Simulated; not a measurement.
# CdIn2O2: what a guessed cell relaxes into

The task: take a trial cell of CdIn2O2 to zero force and stress.

Computed with an electronic-structure code (DFT PBE, scalar-relativistic, plane waves, PAW, unless a step's input says otherwise).

### 1 The structure to begin with

It takes space group P-3m1 (No. 164, trigonal). Conventional cell: a = 3.771 Å, b = 3.771 Å, c = 6.579 Å, α = 90.00°, β = 90.00°, γ = 120.00°. Cd (site symmetry -3m) has 6 In at 2.87 Å and 6 O at 3.27 Å as nearest neighbours. In (site symmetry 3m) is surrounded by 4 O at 2.25 to 2.27 Å. O (site symmetry 3m) has 4 In at 2.25 to 2.27 Å as nearest neighbours.

Coordinates:

```xyz
5
Lattice="3.7708 0.0000 0.0000 -1.8854 3.2656 0.0000 0.0000 0.0000 6.5791" Properties=species:S:1:pos:R:3 pbc="T T T"
Cd    0.0000    0.0000    0.0000
In    1.8854    1.0885    4.7135
In    0.0000    2.1771    1.8656
O     1.8854    1.0885    2.4396
O     0.0000    2.1771    4.1395
```

Recipe of the guess: species swapped into a database cell of Er2SO2 (P-3m1, No. 164), with In on the Er sites and Cd on the S sites. Lengths come from tabulated atomic sizes and are only a guess.

### 2 Probe: one point on a coarse mesh

File input.yaml:

```yaml
crystal:
  lattice:
    - [3.77077774, 0.0, 0.0]
    - [-1.88538887, 3.26558931, 0.0]
    - [0.0, 0.0, 6.57912955]
  atoms:
    - { symbol: Cd, position: [0.0, 0.0, 0.0] }
    - { symbol: In, position: [0.66666667, 0.33333333, 0.716434] }
    - { symbol: In, position: [0.33333333, 0.66666667, 0.283566] }
    - { symbol: O, position: [0.66666667, 0.33333333, 0.37080869] }
    - { symbol: O, position: [0.33333333, 0.66666667, 0.62919131] }
basis:
  ecutwfc: 420
kpoints:
  mp_grid: { grid: [6, 6, 4] }
hamiltonian:
  xc: pbe
scf:
  occupations: { method: gaussian, width: 0.1 }
  lower_state_search: "off"
output:
  forces: true
  stress: true
  eigenvalues: true
```

The run is started by

```sh
$ dft run input.yaml --threads 1 --pin off --max-ram 2560MiB --backend cpu --events-out ev --progress --plain --runs-dir out
```

Output, shortened:

```text
[...]
SCF converged after 6 iterations
Free energy (F): -20583.672530 eV
[...]
E sigma→0 (E₀):  -20583.669689 eV
Entropy (-TS):   -0.005682 eV (-1.136 meV/atom)
Fermi energy:    11.711194 eV
[...]
--- Forces (eV/Å), atoms counted from 1 ---
  atom   1  Cd     0.00000000    -0.00000000     0.00000000
  atom   2  In    -0.00000000     0.00000000    -1.44548410
  atom   3  In     0.00000000    -0.00000000     1.44548410
  atom   4  O     -0.00000000    -0.00000000     0.15680707
  atom   5  O      0.00000000     0.00000000    -0.15680707
[...]
--- Stress (GPa, compression-positive) ---
        3.873084      -0.000000       0.000000
       -0.000000       3.873084      -0.000000
        0.000000      -0.000000      12.072960
  P = ⅓ Tr σ = 6.6064 GPa (66.064 kbar)
--- Band table (eV; the first three rows and the last of 24) ---
[...]
```

It took 4.5 s on 1 thread of Intel Xeon at 2.70GHz, shared host; peak memory 0.4 GiB.

The probe gives pressure 6.6 GPa, largest force 1.45 eV/Å, gap on this mesh none (metal). A guess like this is first relaxed loosely on the coarse mesh.

### 3 Spin check on a coarse mesh

input.yaml: that of step 2 with these lines changed.

```diff
@@ -9,4 +9,4 @@
     - { symbol: In, position: [0.33333333, 0.66666667, 0.283566] }
-    - { symbol: O, position: [0.66666667, 0.33333333, 0.37080869] }
-    - { symbol: O, position: [0.33333333, 0.66666667, 0.62919131] }
+    - { symbol: O, position: [0.66666667, 0.33333333, 0.37080869], spin: 1.0 }
+    - { symbol: O, position: [0.33333333, 0.66666667, 0.62919131], spin: 1.0 }
 basis:
@@ -24 +24,4 @@
   eigenvalues: true
+  populations: true
+magnetization:
+  spin_polarized: true
```

The run is started by

```sh
$ dft run input.yaml --threads 1 --pin off --max-ram 2560MiB --backend cpu --events-out ev --progress --plain --runs-dir out
```

Output, shortened:

```text
[...]
SCF converged after 18 iterations
Magnetization: 0.0000 μB (29.0000 up, 29.0000 down)
Absolute magnetization: 0.0000 μB (∫|ρ↑−ρ↓|, with the PAW one-centre terms)
Spin contamination: 0.0000 ħ² per cell (⟨S²⟩ above its minimum at these occupations)
[...]
       -0.000000       3.873331      -0.000000
        0.000000      -0.000000      12.072880
  P = ⅓ Tr σ = 6.6065 GPa (66.065 kbar)
--- Band table (eV; the first three rows and the last of 48) ---
[...]
--- Löwdin populations: 5 sites ---
  site symbol       q [e]    m [muB]
     0     Cd     18.8977    -0.0000
     1     In     12.7285     0.0000
     2     In     12.7285     0.0000
     3      O      6.7150     0.0000
     4      O      6.7150     0.0000
  spilling = 0.003710 (of n_electrons = 58.000000)
```

It took 13 s on 1 thread of Intel Xeon at 2.70GHz, shared host; peak memory 0.44 GiB.

Site by site:

```csv
atom,Löwdin electrons
Cd1,18.90
In2,12.73
In3,12.73
O4,6.71
O5,6.71
```

The Löwdin counts miss 0.22 of the 58 electrons, which the atomic orbitals do not span, so they are no charges.

The same cell is solved with trial moments on O. The largest site moment that stays is 0.00 μB and the cell's total 0.00 μB. The workflow keeps spin only above 0.25 μB on a site, so the next run goes without spin.

### 4 Rough relaxation on the coarse mesh

input.yaml: that of step 3 with these lines changed.

```diff
@@ -9,4 +9,4 @@
     - { symbol: In, position: [0.33333333, 0.66666667, 0.283566] }
-    - { symbol: O, position: [0.66666667, 0.33333333, 0.37080869], spin: 1.0 }
-    - { symbol: O, position: [0.33333333, 0.66666667, 0.62919131], spin: 1.0 }
+    - { symbol: O, position: [0.66666667, 0.33333333, 0.37080869] }
+    - { symbol: O, position: [0.33333333, 0.66666667, 0.62919131] }
 basis:
@@ -24,4 +24,6 @@
   eigenvalues: true
-  populations: true
-magnetization:
-  spin_polarized: true
+relax:
+  adjacent_minimum: "off"
+  f_tol: 0.04
+  max_steps: 70
+  cell: { stress_tol: 0.4 }
```

The run is started by

```sh
$ dft run input.yaml --threads 1 --pin off --max-ram 2560MiB --backend cpu --events-out ev --progress --plain --runs-dir out
```

Output:

```text
Warning: RAYON_NUM_THREADS=1 ignored (pool sized by the plan → 1); use --threads N
Engine: dft, x86_64-unknown-linux-gnu
Pseudopotentials: kind: paw
Pseudopotential: Cd, paw, valence charge 20, recommended cutoff 420 eV (normal), Cd.paw
Pseudopotential: In, paw, valence charge 13, recommended cutoff 420 eV (normal), In.paw
Pseudopotential: O, paw, valence charge 6, recommended cutoff 420 eV (normal), O.paw
Functional definition: PBE
  parameter kappa = 0.804
  parameter beta = 0.06672455060314922
  exchange = pbe_x(kappa = kappa, mu = beta*pi^2/3)
  correlation = pbe_c(beta = beta)
Crystal: 5 atoms, lattice volume = 81.014 Å³
Basis set: ecut = 420 eV, 1581 PW (Γ), exchange–correlation on 54×54×90 points (8 copies of the dense FFT grid, shifted against one another)
Bands: 35, of which v1, the nominal top of the filled ones, is band 29 counted from 1 (28 counted from 0)
Symmetry: 12 space group operations
Space group: P-3m1 (ITA 164), of the structure as read, at distance tolerance 4.3e-5 Å
k-points: 24 of 144
Non-local potential: Cd, projectors of the file, l = 0: 3, l = 1: 2, l = 2: 2, l = 3: 1
Non-local potential: In, projectors of the file, l = 0: 2, l = 1: 2, l = 2: 2, l = 3: 2
Non-local potential: O, projectors of the file, l = 0: 2, l = 1: 2, l = 2: 1
PAW form: soft (Blöchl's): semilocal exchange-correlation on the pseudo side does not see the compensation charge
PAW one-centre angular grid: Cd, 590 points (default); XC on 64 Gauss nodes
PAW one-centre angular grid: In, 590 points (default); XC on 64 Gauss nodes
PAW one-centre angular grid: O, 110 points (default); XC on 64 Gauss nodes
Initial density: superposition of atomic densities (neutral atoms: chi_scale 0, normalization atom), corrected by the library's trained network
Initial wavefunctions: pseudopotential atomic-orbital guess
Functional: x = pbe(κ = 0.804, μ = 0.2195149727645171), c = pbe(β = 0.06672455060314922)
SCF iter   1: F=—  HF=-20583.672791 eV  |F-HF|=—  |Δ(HF+E_count)|=         —  Δρ=2.38e-3  dr2=6.76e-3  ethr=1.77e-3  ⟨swp⟩=6.0  Hψ=3222  notcnv=0
preconditioner: auto → LDOS  [metal: Δε(μ)=0.094 eV  Ē_g=14.562 eV  σ=0.100 eV  W_gap=0.41  n_scr=22 (ndim 8)  ℏωp=29.2 eV  f_vac=0.028  D(μ)=1.13/eV (n_scr^D=2)  β→1.0]
SCF iter   2: F=—  HF=-20583.672611 eV  |F-HF|=—  |Δ(HF+E_count)|=   1.80e-4  Δρ=8.49e-4  dr2=6.64e-4  ethr=1.17e-5  ⟨swp⟩=2.1  Hψ=1560  notcnv=0  defer=1
SCF iter   3: F=—  HF=-20583.672571 eV  |F-HF|=—  |Δ(HF+E_count)|=   4.06e-5  Δρ=6.26e-4  dr2=3.88e-4  ethr=1.14e-6  ⟨swp⟩=2.0  Hψ=1382  notcnv=0  defer=1
SCF iter   4: F=—  HF=-20583.672449 eV  |F-HF|=—  |Δ(HF+E_count)|=   1.22e-4  Δρ=2.04e-4  dr2=4.35e-5  ethr=6.69e-7  ⟨swp⟩=2.0  Hψ=1336  notcnv=0  defer=1
SCF iter   5: F=—  HF=-20583.672531 eV  |F-HF|=—  |Δ(HF+E_count)|=   8.22e-5  Δρ=5.06e-5  dr2=3.35e-6  ethr=7.49e-8  ⟨swp⟩=2.0  Hψ=1360  notcnv=0  defer=1
SCF iter   6: F=-20583.672530 eV  HF=-20583.672530 eV  |F-HF|=3.37e-8  |Δ(HF+E_count)|=   9.82e-7  Δρ=8.15e-6  dr2=4.98e-8  ethr=1.72e-10  ⟨swp⟩=7.2  Hψ=4198  notcnv=0
SCF 1 converged in 6 iterations: F = -20583.672530 eV  dr2 = 4.98e-8
relax step   1: F+E_penalty+E_count = -20583.67252982 eV  Δ(F+E_penalty+E_count) = +0.000e0 eV  max|allowed force component| = 1.445e0 eV/Å  Δτ_max = 0.0000 Å  P = +6.606 GPa  Ω = 81.014 Å³  (6 SCF iters, dr2 threshold 1.00e-7 eV, accepted)
Crystal: 5 atoms, lattice volume = 86.542 Å³
Basis set: ecut = 420 eV, 1691 PW (Γ), exchange–correlation on 54×54×90 points (8 copies of the dense FFT grid, shifted against one another)
Initial density: handed on by an earlier stage of this run
Initial wavefunctions: those handed on with the density
iter 1 solved again at ethr=3.71e-4 eV; its pass at ethr=3.10e-3 eV (dr2=2.15e-1 eV) is discarded
SCF iter   1: F=—  HF=-20584.161924 eV  |F-HF|=—  |Δ(HF+E_count)|=         —  Δρ=1.41e-2  dr2=2.16e-1  ethr=3.71e-4  ⟨swp⟩=1.0  Hψ=4221  notcnv=0
preconditioner: auto → LDOS  [insulator: Δε(μ)=0.101 eV  Ē_g=14.396 eV  σ=0.100 eV  W_gap=0.52  n_scr=22 (ndim 8)  ℏωp=28.2 eV  f_vac=0.025  D(μ)=1.66/eV (n_scr^D=4)  ε∞_Penn≈4.8  β→1.0]
SCF iter   2: F=—  HF=-20584.154881 eV  |F-HF|=—  |Δ(HF+E_count)|=   7.04e-3  Δρ=1.24e-2  dr2=1.40e-1  ethr=3.71e-4  ⟨swp⟩=3.0  Hψ=1617  notcnv=0
SCF iter   3: F=—  HF=-20584.104232 eV  |F-HF|=—  |Δ(HF+E_count)|=   5.06e-2  Δρ=1.39e-3  dr2=4.50e-3  ethr=2.41e-4  ⟨swp⟩=2.0  Hψ=1669  notcnv=0  defer=27
SCF iter   4: F=—  HF=-20584.103273 eV  |F-HF|=—  |Δ(HF+E_count)|=   9.58e-4  Δρ=5.58e-4  dr2=4.42e-4  ethr=7.75e-6  ⟨swp⟩=2.9  Hψ=1409  notcnv=0  defer=27
SCF iter   5: F=—  HF=-20584.103180 eV  |F-HF|=—  |Δ(HF+E_count)|=   9.32e-5  Δρ=1.01e-4  dr2=7.85e-6  ethr=7.62e-7  ⟨swp⟩=2.0  Hψ=948  notcnv=0  defer=27
SCF iter   6: F=—  HF=-20584.103182 eV  |F-HF|=—  |Δ(HF+E_count)|=   1.42e-6  Δρ=6.19e-5  dr2=2.37e-6  ethr=1.35e-8  ⟨swp⟩=2.0  Hψ=1507  notcnv=0  defer=27
SCF iter   7: F=-20584.103181 eV  HF=-20584.103181 eV  |F-HF|=6.84e-10  |Δ(HF+E_count)|=   6.20e-7  Δρ=1.01e-5  dr2=6.00e-8  ethr=8.62e-10  ⟨swp⟩=7.4  Hψ=3686  notcnv=0
SCF 2 converged in 7 iterations: F = -20584.103181 eV  dr2 = 6.00e-8
relax step   2: F+E_penalty+E_count = -20584.10318093 eV  Δ(F+E_penalty+E_count) = -4.307e-1 eV  max|allowed force component| = 2.886e-1 eV/Å  Δτ_max = 0.1271 Å  P = +1.880 GPa  Ω = 86.542 Å³  energy of the carried Pulay correction = -1.268e-2 eV  (7 SCF iters, dr2 threshold 5.00e-7 eV, accepted)
Crystal: 5 atoms, lattice volume = 88.570 Å³
Basis set: ecut = 420 eV, 1753 PW (Γ), exchange–correlation on 54×54×90 points (8 copies of the dense FFT grid, shifted against one another)
iter 1 solved again at ethr=1.96e-5 eV; its pass at ethr=3.10e-3 eV (dr2=1.14e-2 eV) is discarded
SCF iter   1: F=—  HF=-20584.236070 eV  |F-HF|=—  |Δ(HF+E_count)|=         —  Δρ=5.57e-3  dr2=1.15e-2  ethr=1.96e-5  ⟨swp⟩=1.6  Hψ=4538  notcnv=0
preconditioner: auto → LDOS  [metal: Δε(μ)=0.077 eV  Ē_g=14.244 eV  σ=0.100 eV  W_gap=0.41  n_scr=22 (ndim 8)  ℏωp=27.9 eV  f_vac=0.022  D(μ)=1.68/eV (n_scr^D=4)  β→1.0]
SCF iter   2: F=—  HF=-20584.235717 eV  |F-HF|=—  |Δ(HF+E_count)|=   3.53e-4  Δρ=2.43e-3  dr2=3.54e-3  ethr=1.96e-5  ⟨swp⟩=2.0  Hψ=1443  notcnv=0
SCF iter   3: F=—  HF=-20584.234239 eV  |F-HF|=—  |Δ(HF+E_count)|=   1.48e-3  Δρ=4.89e-4  dr2=1.62e-4  ethr=6.10e-6  ⟨swp⟩=2.0  Hψ=1419  notcnv=0
SCF iter   4: F=—  HF=-20584.234258 eV  |F-HF|=—  |Δ(HF+E_count)|=   1.97e-5  Δρ=2.50e-4  dr2=4.42e-5  ethr=2.80e-7  ⟨swp⟩=2.0  Hψ=1539  notcnv=0
SCF iter   5: F=—  HF=-20584.234247 eV  |F-HF|=—  |Δ(HF+E_count)|=   1.13e-5  Δρ=7.07e-5  dr2=3.54e-6  ethr=7.63e-8  ⟨swp⟩=2.7  Hψ=1512  notcnv=0
SCF iter   6: F=-20584.234246 eV  HF=-20584.234247 eV  |F-HF|=1.67e-7  |Δ(HF+E_count)|=   3.58e-7  Δρ=1.56e-5  dr2=2.17e-7  ethr=8.62e-10  ⟨swp⟩=5.8  Hψ=3474  notcnv=0
SCF 3 converged in 6 iterations: F = -20584.234246 eV  dr2 = 2.17e-7
relax step   3: F+E_penalty+E_count = -20584.23424636 eV  Δ(F+E_penalty+E_count) = -1.311e-1 eV  max|allowed force component| = 1.723e-1 eV/Å  Δτ_max = 0.0702 Å  P = +0.217 GPa  Ω = 88.570 Å³  energy of the carried Pulay correction = -1.713e-2 eV  (6 SCF iters, dr2 threshold 5.00e-7 eV, accepted)
[... 11 lines left out ...]
relax step   4: F+E_penalty+E_count = -20584.27312060 eV  Δ(F+E_penalty+E_count) = -3.887e-2 eV  max|allowed force component| = 2.132e-1 eV/Å  Δτ_max = 0.0236 Å  P = +0.412 GPa  Ω = 88.544 Å³  energy of the carried Pulay correction = -1.707e-2 eV  (6 SCF iters, dr2 threshold 5.00e-7 eV, accepted)
[... 10 lines left out ...]
relax step   5: F+E_penalty+E_count = -20584.27370965 eV  Δ(F+E_penalty+E_count) = -5.891e-4 eV  max|allowed force component| = 1.016e-1 eV/Å  Δτ_max = 0.0212 Å  P = -0.934 GPa  Ω = 89.137 Å³  energy of the carried Pulay correction = -1.835e-2 eV  (5 SCF iters, dr2 threshold 5.00e-7 eV, accepted)
[... 9 lines left out ...]
relax step   6: F+E_penalty+E_count = -20584.27824369 eV  Δ(F+E_penalty+E_count) = -4.534e-3 eV  max|allowed force component| = 5.612e-3 eV/Å  Δτ_max = 0.0014 Å  P = +0.115 GPa  Ω = 88.218 Å³  energy of the carried Pulay correction = -1.637e-2 eV  (5 SCF iters, dr2 threshold 5.00e-7 eV, accepted)
[... 12 lines left out ...]
relax step   7: F+E_penalty+E_count = -20584.34911189 eV  Δ(F+E_penalty+E_count) = -7.087e-2 eV  max|allowed force component| = 1.494e-2 eV/Å  Δτ_max = 0.0000 Å  P = +1.054 GPa  Ω = 88.218 Å³  stress off target by 2.54e0 GPa  SCF on the basis re-selected at this cell (its energy is not comparable with the rows above)  (7 SCF iters)
[... 11 lines left out ...]
relax step   8: F+E_penalty+E_count = -20584.36699888 eV  Δ(F+E_penalty+E_count) = -1.789e-2 eV  max|allowed force component| = 5.733e-3 eV/Å  Δτ_max = 0.0108 Å  P = +0.401 GPa  Ω = 89.155 Å³  energy of the carried Pulay correction = -2.153e-3 eV  (5 SCF iters, dr2 threshold 5.00e-7 eV, accepted)
[... 10 lines left out ...]
relax step   9: F+E_penalty+E_count = -20584.36645344 eV  Δ(F+E_penalty+E_count) = +5.454e-4 eV  max|allowed force component| = 3.469e-2 eV/Å  Δτ_max = 0.0102 Å  P = -0.123 GPa  Ω = 90.113 Å³  energy of the carried Pulay correction = -4.527e-3 eV  (5 SCF iters, dr2 threshold 5.00e-7 eV, accepted)
Basis set: ecut = 420 eV, 1741 PW (Γ), exchange–correlation on 50×50×108 points (8 copies of the dense FFT grid, shifted against one another)
iter 1 solved again at ethr=5.13e-8 eV; its pass at ethr=3.10e-3 eV (dr2=2.98e-5 eV) is discarded
SCF iter   1: F=—  HF=-20584.373020 eV  |F-HF|=—  |Δ(HF+E_count)|=         —  Δρ=2.92e-4  dr2=1.16e-5  ethr=5.13e-8  ⟨swp⟩=3.0  Hψ=5486  notcnv=0
preconditioner: auto → LDOS  [metal: Δε(μ)=0.037 eV  Ē_g=14.210 eV  σ=0.100 eV  W_gap=0.20  n_scr=24 (ndim 8)  ℏωp=27.7 eV  f_vac=0.019  D(μ)=1.70/eV (n_scr^D=4)  β→1.0]
SCF iter   2: F=—  HF=-20584.373009 eV  |F-HF|=—  |Δ(HF+E_count)|=   1.18e-5  Δρ=7.42e-5  dr2=3.19e-6  ethr=2.00e-8  ⟨swp⟩=2.0  Hψ=1444  notcnv=0
SCF iter   3: F=—  HF=-20584.373034 eV  |F-HF|=—  |Δ(HF+E_count)|=   2.55e-5  Δρ=3.30e-5  dr2=9.41e-7  ethr=5.51e-9  ⟨swp⟩=2.0  Hψ=1444  notcnv=0
SCF iter   4: F=—  HF=-20584.373034 eV  |F-HF|=—  |Δ(HF+E_count)|=   2.50e-7  Δρ=6.15e-6  dr2=1.98e-8  ethr=1.62e-9  ⟨swp⟩=2.0  Hψ=1396  notcnv=0
SCF iter   5: F=-20584.373034 eV  HF=-20584.373034 eV  |F-HF|=1.53e-10  |Δ(HF+E_count)|=   1.02e-9  Δρ=1.21e-6  dr2=1.00e-9  ethr=5.52e-12  ⟨swp⟩=5.7  Hψ=3261  notcnv=0
SCF 10 converged in 5 iterations: F = -20584.373034 eV  dr2 = 1.00e-9
relax step  10: F+E_penalty+E_count = -20584.37303380 eV  Δ(F+E_penalty+E_count) = -6.580e-3 eV  max|allowed force component| = 3.284e-2 eV/Å  Δτ_max = 0.0000 Å  P = -0.097 GPa  Ω = 90.113 Å³  stress off target by 1.94e-1 GPa  SCF on the basis re-selected at this cell (its energy is not comparable with the rows above)  (5 SCF iters)
basis re-selected at this cell: Δ(F+E_penalty+E_count) = -6.580e-3 eV, ΔP = +0.026 GPa vs the last step (what re-selecting the basis moved, of the pressure what is left beyond the Pulay correction that the steps carried, after the strain that the cell walked since its last selection, with what the two solves' SCF thresholds leave and, on support functions, any second-order correction that the steps lacked; it is no measure of the basis error at this ecutwfc). The dense FFT grid was sized anew with the basis: this SCF ran on 25×25×54 points, the steps before it on 25×25×50, so part of this shift can come from that change (see relax.cell in the input reference). This SCF's stress stands 1.94e-1 GPa from its target on what of the cell is left free (relax.cell.stress_tol is 4.00e-1 GPa) and its largest allowed force component is 3.28e-2 eV/Å (relax.f_tol is 4.00e-2 eV/Å): within both
SCF converged after 5 iterations
Free energy (F): -20584.373034 eV
Harris-Foulkes:  -20584.373034 eV  (|F-HF|=1.53e-10)
Internal energy: -20584.364530 eV  (E = F + TS)
E sigma→0 (E₀):  -20584.368782 eV
Entropy (-TS):   -0.008504 eV (-1.701 meV/atom)
Fermi energy:    10.117476 eV
--- Per-component energies (eV) ---
  E_band       = -496.296673
  E_kinetic    = 1340.495231
  E_local      = -6139.635575  (includes V_loc(G=0)·N_el)
  E_nonlocal   = 866.488991
  E_hartree    = 2633.494135
  E_xc         = -752.375764
  E_vxc        = -605.584207  (∫ρ·V_xc dr)
  E_paw        = -12713.498277  (= ΣΔE_a)
  E_vpaw       = -1225.054614  (= ΣTr[D̂ρ^β])
  E_aug_tail   = 0.004772  (compensation charges beyond the density's cutoff)
  E_ewald      = -5819.338043
  E_smearing   = -0.008504  (= −TS)
  E_closure    = 0.000000  (closes the sum)
  Σ components = -20584.373034   (vs F -20584.373034, Δ=0.00e0)
--- Forces (eV/Å), atoms counted from 1 ---
  atom   1  Cd     0.00000000     0.00000000     0.00000000
  atom   2  In    -0.00000000    -0.00000000     0.01775239
  atom   3  In    -0.00000000     0.00000000    -0.01775239
  atom   4  O      0.00000000     0.00000000    -0.03284170
  atom   5  O      0.00000000    -0.00000000     0.03284170
  max |Σ_I F_I| component: 1.85e-17 eV/Å
--- Stress (GPa, compression-positive) ---
       -0.193549       0.000000       0.000000
        0.000000      -0.193549       0.000000
        0.000000       0.000000       0.095450
  P = ⅓ Tr σ = -0.0972 GPa (-0.972 kbar)
--- Band table (eV; the first three rows and the last of 24) ---
  k-point 0: bands = ["-92.2538", "-53.3349", "-53.2897", "-53.2897", "-8.9195", "-8.1200", "-4.2609", "-4.2609", "-4.2096", "-4.2096", "-4.1527", "-3.9730", "-3.9730", "-3.9306", "-3.9306", "-3.4345", "1.7026", "1.8550", "1.8550", "1.9381", "1.9381", "3.4471", "4.3982", "6.5249", "6.7236", "6.7236", "7.5370", "7.5370", "9.3898", "10.1180", "14.0939", "17.0924", "17.0924", "17.5826", "18.5452"]
  k-point 1: bands = ["-92.2538", "-53.3349", "-53.2897", "-53.2897", "-8.9188", "-8.1205", "-4.2594", "-4.2594", "-4.2106", "-4.2106", "-4.1498", "-3.9715", "-3.9715", "-3.9327", "-3.9327", "-3.4416", "1.6979", "1.8554", "1.8554", "1.9384", "1.9384", "3.3227", "4.7308", "6.6033", "6.7218", "6.7218", "7.5375", "7.5375", "8.1889", "11.2823", "13.8935", "17.2182", "17.2182", "17.8017", "18.1450"]
  k-point 2: bands = ["-92.2538", "-53.3349", "-53.2897", "-53.2897", "-8.9180", "-8.1210", "-4.2579", "-4.2579", "-4.2115", "-4.2115", "-4.1470", "-3.9699", "-3.9699", "-3.9350", "-3.9350", "-3.4488", "1.6930", "1.8558", "1.8558", "1.9387", "1.9387", "3.2367", "5.0717", "6.7202", "6.7202", "7.0303", "7.0890", "7.5385", "7.5385", "12.0580", "13.5847", "17.5450", "17.5450", "17.6334", "17.6334"]
  k-point 23: bands = ["-92.2536", "-53.3346", "-53.2916", "-53.2916", "-8.3989", "-8.3989", "-4.1656", "-4.0497", "-4.0497", "-4.0484", "-4.0095", "-3.9675", "-3.9675", "-3.9500", "-3.3833", "-3.3833", "1.7404", "1.7404", "1.8741", "1.9396", "1.9396", "3.8378", "3.8378", "4.5042", "5.9199", "7.2602", "7.2602", "9.4826", "9.8347", "9.8347", "12.5449", "13.2703", "13.2703", "16.7116", "17.3510"]
--- Relaxed structure (8 steps of the walk, 8 accepted, 2 SCFs on fresh bases) ---
  F+E_penalty+E_count = -20584.37303380 eV   max|allowed force component| = 3.284e-2 eV/Å   (the final SCF, on the basis selected at the relaxed cell)
  cell:  # Å, volume = 90.1134 Å³
    - [3.665476803543721, 5.272839409712183e-33, 4.1645864515164246e-17]
    - [-1.8327384017718604, 3.174396028851444, -2.0822932257582123e-17]
    - [7.266234102440172e-17, 7.808914658855775e-34, 7.744581447622587]
  atoms:
    - { symbol: Cd, position: [5.0848033239175205e-34, -3.4206364024156744e-34, -1.1074168009205095e-18] }
    - { symbol: In, position: [0.6666666666666666, 0.3333333333333333, 0.6890538916830484] }
    - { symbol: In, position: [0.3333333333333333, 0.6666666666666666, 0.3109461083169518] }
    - { symbol: O, position: [0.6666666666666666, 0.3333333333333333, 0.38851452335097697] }
    - { symbol: O, position: [0.3333333333333333, 0.6666666666666666, 0.6114854766490231] }
```

Wall time 50 s (1 thread of Intel Xeon at 2.70GHz, shared host); peak memory 0.43 GiB.

Relaxation path:

```csv
step,E - E(step 1) (eV/cell),largest force component (eV/Å),pressure (GPa),volume (Å³)
1,0.0000,1.4455,6.61,81.01
2,-0.4307,0.2886,1.88,86.54
3,-0.5617,0.1723,0.22,88.57
4,-0.6006,0.2132,0.41,88.54
5,-0.6012,0.1016,-0.93,89.14
6,-0.6057,0.0056,0.12,88.22
7,-0.6766,0.0149,1.05,88.22
8,-0.6945,0.0057,0.40,89.15
9,-0.6939,0.0347,-0.12,90.11
10,-0.7005,0.0328,-0.10,90.11
```

Step 1 is the start. Steps 7, 10 each repeat the geometry before them on a plane-wave basis chosen anew, so the energy can jump there without any move.

|  | before | after | change |
| --- | --- | --- | --- |
| a (Å) | 3.771 | 3.665 | -2.8 % |
| b (Å) | 3.771 | 3.665 | -2.8 % |
| c (Å) | 6.579 | 7.745 | +17.7 % |
| volume (Å³/atom) | 16.20 | 18.02 | +11.2 % |
| shortest distance (Å) | 2.251 | 2.200 | -2.3 % |
| space group (0.01 Å) | P-3m1 | P-3m1 | same |

Forces and stress were held to the start's 12 operations: a distortion of lower symmetry was not tested.

(Part 1 of 2 ends here.)
